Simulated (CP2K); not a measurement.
# GFN1-xTB run of MoO3 (molybdenum trioxide)

What is the energy change on altering one bond length of MoO3 (molybdenum trioxide) at GFN1-xTB? 

The results are computed with CP2K 2026.2.

15 further runs of the same task are left out: 12 that didn't finish, 3 set aside as unsound or not needed.

### 1 Starting point

MoO3 has 4 atoms, charge 0, and is taken as a singlet. As SMILES, `[O]=[Mo](=[O])=[O]`. The coordinates come from a PBE0-D4/def2-TZVP relaxation.

Bond lengths: O1–Mo2 1.692 Å, Mo2–O3 1.692 Å, Mo2–O4 1.692 Å. Angles: O1–Mo2–O3 110.3°, O1–Mo2–O4 110.3°, O3–Mo2–O4 110.3°.

### 2 The energy at GFN1-xTB

File job.inp:

```
&GLOBAL
 PROJECT job
 RUN_TYPE ENERGY
 PRINT_LEVEL MEDIUM
&END GLOBAL
&FORCE_EVAL
 METHOD QS
 &DFT
  &QS
   METHOD XTB
   EPS_DEFAULT 1.0E-10
   &XTB
    GFN_TYPE 1
    CHECK_ATOMIC_CHARGES F
   &END XTB
  &END QS
  &POISSON
   PERIODIC NONE
   POISSON_SOLVER ANALYTIC
  &END POISSON
  &SCF
   SCF_GUESS ATOMIC
   EPS_SCF 1.0E-07
   MAX_SCF 150
   &DIAGONALIZATION
    ALGORITHM STANDARD
   &END DIAGONALIZATION
   &MIXING
    METHOD BROYDEN_MIXING
    ALPHA 0.3
    NBUFFER 8
   &END MIXING
  &END SCF
  &PRINT
   &MOMENTS
    PERIODIC F
    REFERENCE COM
    MAX_MOMENT 1
   &END MOMENTS
   &MO ON
    ENERGIES T
    OCCUPATION_NUMBERS T
    NDIGITS 6
    &EACH
     QS_SCF 0
    &END EACH
    ADD_LAST NUMERIC
   &END MO
   &HIRSHFELD OFF
   &END HIRSHFELD
  &END PRINT
 &END DFT
 &SUBSYS
  &CELL
   ABC 12.5 11.6 12.4
   PERIODIC NONE
  &END CELL
  &COORD
   SCALED T
   O    0.40100000   0.46872414   0.59814113
   Mo   0.46739200   0.45262931   0.48017339
   O    0.59900000   0.42925862   0.50348790
   O    0.45082400   0.57074138   0.40185887
  &END COORD
 &END SUBSYS
&END FORCE_EVAL
```

The run is started by

```bash
OMP_NUM_THREADS=1 cp2k.psmp -i job.inp -o job.out
```

Log:

```text
CP2K| version string:                                       CP2K version 2026.2
 CP2K| Input file name                                                   job.inp

 GLOBAL| Basis set file name                                           BASIS_SET
 GLOBAL| Potential file name                                           POTENTIAL
 GLOBAL| Coordinate file name                                      __STD_INPUT__
 GLOBAL| Method name                                                        CP2K
 GLOBAL| Project name                                                        job
 GLOBAL| Run type                                                         ENERGY
 GLOBAL| FFT library                                                       FFTW3
 GLOBAL| Diagonalization library                                       ScaLAPACK
 GLOBAL| Global print level                                               MEDIUM
 GLOBAL| Total number of message passing processes                             1
 GLOBAL| Number of threads for this process                                    1
 GLOBAL| CPU model name                                                  UNKNOWN

 CELL| Volume [angstrom^3]:                                          1798.000000
 CELL| Vector a [angstrom]:      12.500     0.000     0.000   |a| =    12.500000
 CELL| Vector b [angstrom]:       0.000    11.600     0.000   |b| =    11.600000
 CELL| Vector c [angstrom]:       0.000     0.000    12.400   |c| =    12.400000
 CELL| Angle (b,c), alpha [degree]:                                    90.000000
 CELL| Angle (a,c), beta  [degree]:                                    90.000000
 CELL| Angle (a,b), gamma [degree]:                                    90.000000
 CELL| Numerically orthorhombic:                                             YES
 CELL| Periodicity                                                          NONE

 GENERATE|  Preliminary Number of Bonds generated:                             0
 GENERATE|  Achieved consistency in connectivity generation.

 xTB| Parameter file                                             xTB1_parameters
 xTB| Basis expansion STO-NG                                                   6
 xTB| Basis expansion STO-NG for Hydrogen                                      4
 xTB| Repulsive pair potential accuracy                               0.1000E-09
 xTB| Repulsive enhancement factor                                      0.000000
 xTB| Halogen interaction potential                                            T
 xTB| Halogen interaction potential cutoff radius                         20.000
 xTB| Nonbonded interactions                                                   F
 xTB| vdW potential type:                                              DFTD3(BJ)
 xTB| D3 Dispersion: Parameter                                         dftd3.dat
 xTB| Huckel constants ks kp kd                        1.850     2.250     2.000
 xTB| Huckel constants ksp k2sh                                  2.080     2.850
 xTB| Mataga-Nishimoto exponent                                            2.000
 xTB| Repulsion potential exponent                                         1.500
 xTB| Coordination number scaling kcn(s) kcn(p) kc     0.006    -0.003    -0.005
 xTB| Electronegativity scaling                                           -0.007
 xTB| Halogen potential scaling kxr kx2                          1.300     0.440
 xTB| SCC mixer:                                                       AUTO
 xTB| tblite accuracy:                                                 1.000E+00
 xTB| tblite SCC mixer damping:                                            0.400
 xTB| tblite SCC mixer iterations:                                           250
 xTB| tblite SCC mixer memory:                                               250
 xTB| tblite SCC mixer solver:                                         GVD
 xTB| tblite SCC mixer omega0:                                         1.000E-02
 xTB| tblite SCC mixer min weight:                                     1.000E+00
 xTB| tblite SCC mixer max weight:                                     1.000E+05
 xTB| tblite SCC mixer weight factor:                                  1.000E-02

 vdW POTENTIAL|                                                   Pair Potential
 vdW POTENTIAL|          DFT-D3 (Version 3.1)
 vdW POTENTIAL|          Potential Form: S. Grimme et al, JCP 132: 154104 (2010)
 vdW POTENTIAL|          BJ Damping: S. Grimme et al, JCC 32: 1456 (2011)
 vdW POTENTIAL|          Cutoff Radius [Bohr]:                             15.00
 vdW POTENTIAL|          s6 Scaling Factor:                               1.0000
 vdW POTENTIAL|          a1 Damping Factor:                               0.6300
 vdW POTENTIAL|          s8 Scaling Factor:                               2.4000
 vdW POTENTIAL|          a2 Damping Factor:                               5.0000
 vdW POTENTIAL|          Cutoff for CN calculation:                   0.1000E-05

 ATOMIC KIND INFORMATION

  1. Atomic kind: O                                     Number of atoms:       3

     Orbital Basis Set                                             Oxygen_STO-6G

       Number of orbital shell sets:                                           2
       Number of orbital shells:                                               2
       Number of primitive Cartesian functions:                               12
       Number of Cartesian basis functions:                                    4
       Number of spherical basis functions:                                    4
       Norm type:                                                              2

     AE Potential information for                                         Oxygen
       Gaussian exponent of the core charge distribution:               3.753049
       Electronic configuration (s p d ...):                       2   4   0   0

  2. Atomic kind: Mo                                    Number of atoms:       1

     Orbital Basis Set                                         Molybdenum_STO-6G

       Number of orbital shell sets:                                           3
       Number of orbital shells:                                               3
       Number of primitive Cartesian functions:                               18
       Number of Cartesian basis functions:                                   10
       Number of spherical basis functions:                                    9
       Norm type:                                                              2

     AE Potential information for                                     Molybdenum
       Gaussian exponent of the core charge distribution:               1.183432
       Electronic configuration (s p d ...):                       1   0   5   0

 MOLECULE KIND INFORMATION

 All atoms are their own molecule, skipping detailed information

 TOTAL NUMBERS AND MAXIMUM NUMBERS

  Total number of            - Atomic kinds:                                   2
                             - Atoms:                                          4
                             - Shell sets:                                     9
                             - Shells:                                         9
                             - Primitive Cartesian functions:                 54
                             - Cartesian basis functions:                     22
                             - Spherical basis functions:                     21

  Maximum angular momentum of the orbital basis functions:                     2

 MODULE QUICKSTEP: ATOMIC COORDINATES IN ANGSTROM

   Atom Kind Element         X             Y             Z       Z(eff)     Mass
      1    1 O     8      5.012500      5.437200      7.416950   6.0000  15.9994
      2    2 Mo   42      5.842400      5.250500      5.954150   6.0000  95.9600
      3    1 O     8      7.487500      4.979400      6.243250   6.0000  15.9994
      4    1 O     8      5.635300      6.620600      4.983050   6.0000  15.9994

 SCF PARAMETERS         Density guess:                                    ATOMIC
                        --------------------------------------------------------
                        max_scf:                                             150
                        max_scf_history:                                       0
                        max_diis:                                              4
                        --------------------------------------------------------
                        eps_scf:                                        1.00E-07
                        eps_scf_history:                                0.00E+00
                        eps_diis:                                       1.00E-01
                        eps_eigval:                                     1.00E-05
                        --------------------------------------------------------
                        level_shift [a.u.]:                             0.000000
                        --------------------------------------------------------
                        Mixing method:                            BROYDEN_MIXING
                                                charge density mixing in g-space
                        --------------------------------------------------------
                        No outer SCF

 PW_GRID| Information for grid number                                          1
 PW_GRID| Cutoff [a.u.]                                                      1.0
 PW_GRID| spherical cutoff:                                                   NO
 PW_GRID|   Bounds   1             -6       5                Points:          12
 PW_GRID|   Bounds   2             -4       4                Points:           9
 PW_GRID|   Bounds   3             -6       5                Points:          12
 PW_GRID| Volume element (a.u.^3)   9.362         Volume (a.u.^3)     12133.5056
 PW_GRID| Grid span                                                    FULLSPACE

 POISSON| Solver                                                        ANALYTIC
 POISSON| Periodicity                                                       NONE

 Extrapolation method: initial_guess

 Number of electrons:                                                         24
 Number of occupied orbitals:                                                 12
 Number of molecular orbitals:                                                12

 Number of orbital functions:                                                 21
 Number of independent orbital functions:                                     21

 SCF WAVEFUNCTION OPTIMIZATION

  Step     Update method      Time    Convergence         Total energy    Change
  ------------------------------------------------------------------------------
     1 NoMix/Diag. 0.30E+00    0.0     1.82755755       -15.1482844607 -1.51E+01
     2 Mixing/Diag.0.30E+00    0.0     1.84196964       -11.4188593757  3.73E+00
     3 Broy./Diag. 0.30E+00    0.0     0.41134384       -16.8622752378 -5.44E+00
     4 Broy./Diag. 0.30E+00    0.0     0.05758885       -16.7500922309  1.12E-01
     5 Broy./Diag. 0.30E+00    0.0     0.64143233       -16.4184361648  3.32E-01
     6 Broy./Diag. 0.30E+00    0.0     0.57017520       -15.6120407708  8.06E-01
     7 Broy./Diag. 0.30E+00    0.0     0.25810044       -16.5077629106 -8.96E-01
     8 Broy./Diag. 0.30E+00    0.0     0.05524001       -16.1336277595  3.74E-01
     9 Broy./Diag. 0.30E+00    0.0     0.04262872       -16.2172455860 -8.36E-02
    10 Broy./Diag. 0.30E+00    0.0     0.01553409       -16.2392578234 -2.20E-02
    11 Broy./Diag. 0.30E+00    0.0     0.01579132       -16.2306975200  8.56E-03
    12 Broy./Diag. 0.30E+00    0.0     0.00501109       -16.2221607960  8.54E-03
    13 Broy./Diag. 0.30E+00    0.0     0.00043079       -16.2185365642  3.62E-03
    14 Broy./Diag. 0.30E+00    0.0     0.00025817       -16.2184915701  4.50E-05
    15 Broy./Diag. 0.30E+00    0.0     0.00173504       -16.2180629447  4.29E-04
    16 Broy./Diag. 0.30E+00    0.0     0.00116206       -16.2178268834  2.36E-04
    17 Broy./Diag. 0.30E+00    0.0     0.00003921       -16.2179653028 -1.38E-04
    18 Broy./Diag. 0.30E+00    0.0     0.00009640       -16.2179617067  3.60E-06
    19 Broy./Diag. 0.30E+00    0.0     0.00000664       -16.2178514121  1.10E-04
    20 Broy./Diag. 0.30E+00    0.0     0.00000045       -16.2178465055  4.91E-06
    21 Broy./Diag. 0.30E+00    0.0     0.00000236       -16.2178463396  1.66E-07
    22 Broy./Diag. 0.30E+00    0.0     0.00000067       -16.2178455268  8.13E-07
    23 Broy./Diag. 0.30E+00    0.0     0.00000107       -16.2178455138  1.31E-08
    24 Broy./Diag. 0.30E+00    0.0     0.00000029       -16.2178452450  2.69E-07
    25 Broy./Diag. 0.30E+00    0.0     0.00000027       -16.2178452536 -8.62E-09
    26 Broy./Diag. 0.30E+00    0.0     0.00000006       -16.2178452547 -1.12E-09

  *** SCF run converged in    26 steps ***

  Core Hamiltonian energy:                                    -16.59482592039238
  Repulsive potential energy:                                   0.07809338747504
  Electronic energy:                                            0.28885201605659
  DFTB3 3rd order energy:                                       0.01105487829907
  Dispersion energy:                                           -0.00101961615971
  Correction for halogen bonding:                               0.00000000000000

  Total energy:                                               -16.21784525472140

 MULLIKEN POPULATION ANALYSIS

  # Atom   Element   Kind        Atomic population                    Net charge
       1     O          1                 6.665795                     -0.665795
       3     O          1                 6.665797                     -0.665797
       4     O          1                 6.665786                     -0.665786
       2     Mo         2                 4.002622                      1.997378
 # Total charge                          24.000000                     -0.000000

 TB_DIPOLE| Dipole type                                             non-periodic
 TB_DIPOLE| Ref. Point [Bohr]      11.16825074      10.19203320      11.41569859
 TB_DIPOLE| Moment [a.u.]          -0.76510434      -1.61760524      -0.98239521
 TB_DIPOLE| Moment [Debye]         -1.94470106      -4.11154203      -2.49699933
 TB_DIPOLE| Derivative [a.u.]       0.00000000       0.00000000       0.00000000

 MO| EIGENVALUES AND OCCUPATION NUMBERS
 MO|
 MO|  Index      Eigenvalue [a.u.]        Eigenvalue [eV]             Occupation
 MO|      1              -0.768943             -20.923993               2.000000
 MO|      2              -0.746034             -20.300610               2.000000
 MO|      3              -0.746027             -20.300430               2.000000
 MO|      4              -0.557716             -15.176234               2.000000
 MO|      5              -0.549822             -14.961423               2.000000
 MO|      6              -0.549814             -14.961199               2.000000
 MO|      7              -0.538733             -14.659675               2.000000
 MO|      8              -0.528557             -14.382780               2.000000
 MO|      9              -0.528550             -14.382565               2.000000
 MO|     10              -0.506049             -13.770286               2.000000
 MO|     11              -0.506044             -13.770162               2.000000
 MO|     12              -0.494581             -13.458236               2.000000
 MO| Sum:                                                              24.000000
 MO| E(Fermi):           -0.494581 a.u.        -13.458236 eV

 ENERGY| Total FORCE_EVAL ( QS ) energy [hartree]            -16.217845254721396

 MEMORY| Estimated peak process memory [MiB]                                 150

 -------------------------------------------------------------------------------
 ----                             MULTIGRID INFO                            ----
 -------------------------------------------------------------------------------
 total grid count     :           930              cutoff [a.u.]            1.00

 -------------------------------------------------------------------------------
 -                                                                             -
 -                                T I M I N G                                  -
 -                                                                             -
 -------------------------------------------------------------------------------
 SUBROUTINE                       CALLS  ASD         SELF TIME        TOTAL TIME
                                MAXIMUM       AVERAGE  MAXIMUM  AVERAGE  MAXIMUM
 CP2K                                 1  1.0    0.005    0.005    0.105    0.105
 qs_init_subsys                       1  2.0    0.002    0.002    0.075    0.075
 qs_dispersion_pairpot_init           1  3.0    0.068    0.068    0.068    0.068
 qs_energies                          1  2.0    0.000    0.000    0.024    0.024
 scf_env_do_scf                       1  3.0    0.000    0.000    0.022    0.022
 scf_env_do_scf_inner_loop           26  4.0    0.001    0.001    0.022    0.022
 qs_scf_new_mos                      26  5.0    0.000    0.000    0.016    0.016
 calculate_dm_sparse                 27  6.0    0.000    0.000    0.011    0.011
 cp_dbcsr_plus_fm_fm_t               27  7.0    0.000    0.000    0.011    0.011
 dbcsr_multiply_generic              27  8.0    0.001    0.001    0.008    0.008
 eigensolver                         27  6.0    0.001    0.001    0.004    0.004
 make_m2s                            54  9.0    0.000    0.000    0.003    0.003
 copy_dbcsr_to_fm                    28  5.9    0.000    0.000    0.003    0.003
 qs_ks_update_qs_env                 26  5.0    0.000    0.000    0.003    0.003
 multiply_cannon                     27  9.0    0.002    0.002    0.003    0.003
 -------------------------------------------------------------------------------

 -------------------------------------------------------------------------------
```

Run time: 0.34 s. Hardware: 1 thread of Arm Neoverse V1, shared host.

[end of part 1 of 2]
